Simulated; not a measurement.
# CrCuO4: the cost of one run

Program: an electronic-structure code. Level of theory: DFT PBE, scalar-relativistic, plane waves, PAW. These are calculated values, not measurements.

The runs add the D3(BJ) dispersion term to the functional named.

## 1. The starting structure

It takes space group Cmcm (No. 63, orthorhombic). The conventional cell has a = 5.443 Å, b = 8.869 Å, c = 5.885 Å, α = 90.00°, β = 90.00°, γ = 90.00°. Cr (site symmetry m2m) has 4 O at 1.60 to 1.74 Å as nearest neighbours. Cu (site symmetry 2/m) is surrounded by 4 O at 1.97 Å. O (site symmetry m) has 1 Cr at 1.74 Å and 2 Cu at 1.97 Å as nearest neighbours. Around O (site symmetry m) lie 1 Cr at 1.60 Å.

As a file:

```cif
data_structure
_symmetry_space_group_name_H-M 'P 1'
_symmetry_Int_Tables_number 1
_cell_length_a 5.2029
_cell_length_b 5.2029
_cell_length_c 5.8854
_cell_angle_alpha 90.000
_cell_angle_beta 90.000
_cell_angle_gamma 116.922
_cell_volume 142.05
loop_
_atom_site_label
_atom_site_type_symbol
_atom_site_fract_x
_atom_site_fract_y
_atom_site_fract_z
_atom_site_occupancy
Cr1 Cr 0.63160 0.36840 0.25000 1
Cr2 Cr 0.36840 0.63160 0.75000 1
Cu1 Cu 0.00000 0.00000 0.50000 1
Cu2 Cu 0.00000 0.00000 0.00000 1
O1 O 0.74231 0.78138 0.75000 1
O2 O 0.25769 0.21862 0.25000 1
O3 O 0.78138 0.74231 0.25000 1
O4 O 0.21862 0.25769 0.75000 1
O5 O 0.26399 0.73601 0.97155 1
O6 O 0.73601 0.26399 0.47155 1
O7 O 0.26399 0.73601 0.52845 1
O8 O 0.73601 0.26399 0.02845 1
```

An earlier run at PBE left this cell at 11.838 Å³/atom and 0.00 GPa (6×6×4 mesh).

## 2. Antiferromagnetic, in the cell as typed

Contents of input.yaml:

```yaml
crystal:
  lattice:
    - [2.7214979329, -4.4343447011, 0.0]
    - [2.7214979329, 4.4343447011, 0.0]
    - [0.0, 0.0, 5.8853853313]
  atoms:
    - { symbol: Cr, position: [0.6316024368, 0.3683975632, 0.25] }
    - { symbol: Cr, position: [0.3683975632, 0.6316024368, 0.75] }
    - { symbol: Cu, position: [0.0, 0.0, 0.5], spin: 1.0 }
    - { symbol: Cu, position: [0.0, 0.0, 0.0], spin: -1.0 }
    - { symbol: O, position: [0.7423132137, 0.7813807001, 0.75] }
    - { symbol: O, position: [0.2576867863, 0.2186192999, 0.25] }
    - { symbol: O, position: [0.7813807001, 0.7423132137, 0.25] }
    - { symbol: O, position: [0.2186192999, 0.2576867863, 0.75] }
    - { symbol: O, position: [0.2639910005, 0.7360089995, 0.9715478478] }
    - { symbol: O, position: [0.7360089995, 0.2639910005, 0.4715478478] }
    - { symbol: O, position: [0.2639910005, 0.7360089995, 0.5284521522] }
    - { symbol: O, position: [0.7360089995, 0.2639910005, 0.0284521522] }
basis:
  ecutwfc: 420
  ecutrho_ratio: 4
kpoints:
  mp_grid: { grid: [6, 6, 4] }
hamiltonian:
  xc: pbe
  dispersion: d3bj
scf:
  occupations: { method: gaussian, width: 0.05 }
  lower_state_search: "off"
output:
  forces: true
  stress: true
  eigenvalues: true
  populations: true
magnetization:
  spin_polarized: true
```

On the command line:

```
$ dft run input.yaml --threads 4 --pin off --max-ram 10240MiB --backend cpu --events-out ev --progress --plain --runs-dir out
```

Q: Estimate wall time and peak memory on 4 threads of Arm Neoverse V1, shared host.

About 34 s, with a peak of 0.99 GiB.
